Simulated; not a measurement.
# C6H4F2 (1,3-difluorobenzene) at SVWN5/6-31G(d) (spherical functions)

What is the energy change on altering one bond length of C6H4F2 (1,3-difluorobenzene) at SVWN5/6-31G* (spherical functions)? 

The calculation is run with an electronic-structure code.

33 further runs of the same task are left out: 33 set aside as unsound or not needed. Runs told in other sessions of the task aren't counted.

### 1 The structure to begin with

The species is C6H4F2 (12 atoms), meant as a singlet with charge 0. SMILES: `Fc1cccc(F)c1`. The coordinates come from a PBE0-D4/def2-TZVP relaxation.

Bond lengths: F1–C2 1.336 Å, C2–C3 1.382 Å, C3–C4 1.387 Å, C4–C5 1.387 Å, C5–C6 1.382 Å, C6–F7 1.336 Å, C2–C8 1.381 Å, C6–C8 1.381 Å, C3–H9 1.082 Å, C4–H10 1.083 Å, C5–H11 1.082 Å, C8–H12 1.082 Å. Some angles: F1–C2–C3 119.1°, F1–C2–C8 118.3°, C3–C2–C8 122.6°, C2–C3–C4 118.2°, C3–C4–C5 121.1°, C4–C5–C6 118.2°, C5–C6–F7 119.1°, C5–C6–C8 122.6°, F7–C6–C8 118.3°, C2–C8–C6 117.2°.

### 2 The energy at SVWN5/6-31G(d) (spherical functions)

The input, molecule.yaml:

```yaml
crystal:
  periodic: [false, false, false]
  atoms:
    - {symbol: F, position_ang: [0.619220, -1.614780, 2.055810]}
    - {symbol: C, position_ang: [0.322940, -0.807060, 1.033310]}
    - {symbol: C, position_ang: [1.302290, 0.029170, 0.533120]}
    - {symbol: C, position_ang: [0.976280, 0.860160, -0.528010]}
    - {symbol: C, position_ang: [-0.297180, 0.856390, -1.076710]}
    - {symbol: C, position_ang: [-1.238430, 0.000440, -0.538180]}
    - {symbol: F, position_ang: [-2.470910, -0.016650, -1.054340]}
    - {symbol: C, position_ang: [-0.958450, -0.844460, 0.518360]}
    - {symbol: H, position_ang: [2.291500, 0.021050, 0.971580]}
    - {symbol: H, position_ang: [1.729470, 1.523770, -0.935360]}
    - {symbol: H, position_ang: [-0.566230, 1.499010, -1.904650]}
    - {symbol: H, position_ang: [-1.710490, -1.507050, 0.925080]}
basis:
  gaussian: {orbitals: 6-31G_st_-spherical.json}
magnetization: {spin_polarized: false, initial_magnetization: 0}
hamiltonian: {xc: {name: SVWN5}}
accuracy: high
output: {orbitals: {seedname: orbitals}}
```

The basis set 6-31G* is read from a file made from the Basis Set Exchange's data (not shown).

The run is started by

```
dft run molecule.yaml --threads 1 --pin off --max-ram 3480MiB --events-out events.jsonl --progress --plain --runs-dir runs
```

The log of the run:

```text
Warning: RAYON_NUM_THREADS=1 ignored (pool sized by the plan → 1); use --threads N
Functional definition: SVWN5
  name "SVWN5"
  exchange = slater_x
  correlation = vwn5_c
2915 factors; integrals over basis functions are off by at most 1.2e-8 eV
mean field evaluation 1: about -11618.9412 eV, gradient 6.1e1 eV
mean field evaluation 2: about -11608.9260 eV, gradient 8.7e1 eV
mean field evaluation 4: about -11628.1323 eV, gradient 5.9e0 eV
mean field evaluation 8: about -11628.2054 eV, gradient 2.7e-1 eV
mean field evaluation 16: about -11628.2056 eV, gradient 2.9e-5 eV
mean field -11628.20558269 eV, -427.3286732829 hartree, gradient 3.0e-8 eV, S^2 0.000000; 0 other end points of the search recorded, 0 dependent functions left out
reference -11628.20558489 eV, -427.3286733638 hartree; 29, 29 occupied and 91, 91 virtual orbitals, 2915 factors
Total energy: -11628.20558489 eV, -427.3286733638 hartree
```

Run time: 9.3 s. Hardware: 1 thread of Arm Neoverse V2, shared host; peak memory 0.4 GiB.

### 3 The distorted shape at the same level

The input, job.yaml:

```yaml
crystal:
  periodic: [false, false, false]
  atoms:
    - {symbol: F, position_ang: [0.242623, -1.946587, 2.259486]}
    - {symbol: C, position_ang: [-0.053657, -1.138867, 1.236986]}
    - {symbol: C, position_ang: [0.925693, -0.302637, 0.736796]}
    - {symbol: C, position_ang: [0.599683, 0.528353, -0.324334]}
    - {symbol: C, position_ang: [-0.673777, 0.524583, -0.873034]}
    - {symbol: C, position_ang: [-1.615027, -0.331367, -0.334504]}
    - {symbol: F, position_ang: [-2.847507, -0.348457, -0.850664]}
    - {symbol: C, position_ang: [-1.335047, -1.176267, 0.722036]}
    - {symbol: H, position_ang: [1.914903, -0.310757, 1.175256]}
    - {symbol: H, position_ang: [1.729470, 1.523770, -0.935360]}
    - {symbol: H, position_ang: [-0.942827, 1.167203, -1.700974]}
    - {symbol: H, position_ang: [-2.087087, -1.838857, 1.128756]}
basis:
  gaussian:
    orbitals: 6-31G_st_-spherical.json
output:
  orbitals: {seedname: orbitals}
accuracy: high
hamiltonian:
  xc: {name: SVWN5}
```

The basis set 6-31G* is read from a file made from the Basis Set Exchange's data (not shown).

The run is started by

```
dft run job.yaml --threads 1 --pin off --max-ram 3480MiB --events-out events.jsonl --progress --plain --runs-dir runs
```

The log of the run:

```text
Warning: RAYON_NUM_THREADS=1 ignored (pool sized by the plan → 1); use --threads N
[... 4 set-up lines as earlier in the session ...]
2918 factors; integrals over basis functions are off by at most 7.4e-9 eV
mean field evaluation 1: about -11615.7479 eV, gradient 6.3e1 eV
mean field evaluation 2: about -11598.6179 eV, gradient 9.9e1 eV
mean field evaluation 4: about -11626.0363 eV, gradient 9.3e0 eV
mean field evaluation 8: about -11626.2505 eV, gradient 2.1e-1 eV
mean field evaluation 16: about -11626.2506 eV, gradient 2.4e-4 eV
mean field -11626.25062798 eV, -427.2568300227 hartree, gradient 9.8e-8 eV, S^2 0.000000; 0 other end points of the search recorded, 0 dependent functions left out
reference -11626.25063039 eV, -427.2568301109 hartree; 29, 29 occupied and 91, 91 virtual orbitals, 2918 factors
Total energy: -11626.25063039 eV, -427.2568301109 hartree
```

It took 9 s on 1 thread of Arm Neoverse V2, shared host; peak memory 0.4 GiB.

### 4 What came out

At SVWN5/6-31G* (spherical functions):

```
                                                          quantity          value
                                         first shape: total energy  -427.32867 Eh
                                          first shape: HOMO energy       -6.02 eV
                                          first shape: LUMO energy       -1.22 eV
                                        first shape: HOMO–LUMO gap        4.80 eV
                                     distorted shape: total energy  -427.25683 Eh
                                      distorted shape: HOMO energy       -6.14 eV
                                      distorted shape: LUMO energy       -1.44 eV
                                    distorted shape: HOMO–LUMO gap        4.70 eV
energy change with the C4–H10 bond stretched from 1.083 to 1.625 Å       1.955 eV
```

In words: With the C4–H10 bond stretched from 1.083 to 1.625 Å the energy rises by 1.95 eV (189 kJ/mol). The first shape isn't relaxed at this level, so the change isn't measured from a minimum.
